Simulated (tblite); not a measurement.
# C8H13B: the cost of one run

Computed with tblite 0.8.0 and PySCF 2.14.0, with density-fitted response routines of our own, on a single molecule in the gas phase. Atoms are numbered from 0 throughout.

## (1) The molecule as given

22 atoms, charge 0, multiplicity 1; geometry from: force field or distance geometry start.

Bonds of the start (Å): C0–C1 1.32, C1–C2 1.50, C2–C3 1.49, C3–B4 1.57, B4–C5 1.58, C5–C6 1.52, C6–C7 1.49, C7–C8 1.34, C7–C5 1.50, C0–H9 1.10, C0–H10 1.10, C1–H11 1.09, C2–H12 1.09, C2–H13 1.12, C3–H14 1.13, C3–H15 1.12, B4–H16 1.17, C5–H17 1.11, C6–H18 1.11, C6–H19 1.12, C8–H20 1.07, C8–H21 1.10.

## (2) Geometry optimisation with GFN2-xTB

What the job is given:

```
{"job": {"kind": "relax", "xc": "GFN2-xTB", "basis": "xTB"}, "charge": 0, "multiplicity": 1}
C     -3.944200    -0.486800     0.751400
C     -2.979100     0.383500     0.543900
C     -2.001400     0.251400    -0.581600
C     -0.633600     0.130900    -0.007400
B      0.449700    -0.014900    -1.133500
C      1.818600    -0.706000    -0.761400
C      2.098200    -0.631100     0.725900
C      2.941800     0.133800    -0.234600
C      3.979000     0.965400    -0.363500
H     -4.130100    -1.352000     0.100000
H     -4.615100    -0.324200     1.604100
H     -2.827800     1.227800     1.221900
H     -2.048800     1.114100    -1.248700
H     -2.241400    -0.726300    -1.062000
H     -0.541200    -0.771900     0.659600
H     -0.379600     1.008400     0.642800
H      0.246500     0.389400    -2.212000
H      2.074500    -1.682900    -1.227800
H      2.466100    -1.564100     1.191400
H      1.446600     0.034200     1.352500
H      4.316900     1.344700    -1.310300
H      4.493800     1.296200     0.546900
```

Launch:

```
> OMP_NUM_THREADS=1 python probes_run.py task.json out
```

One launch serves the whole session: the jobs run in the order shown.

**Question.** How long does this first job take on 1 thread of Arm Neoverse V1, shared host, and how much memory does it need?

About 1.1 s, with a peak of 0.18 GiB.
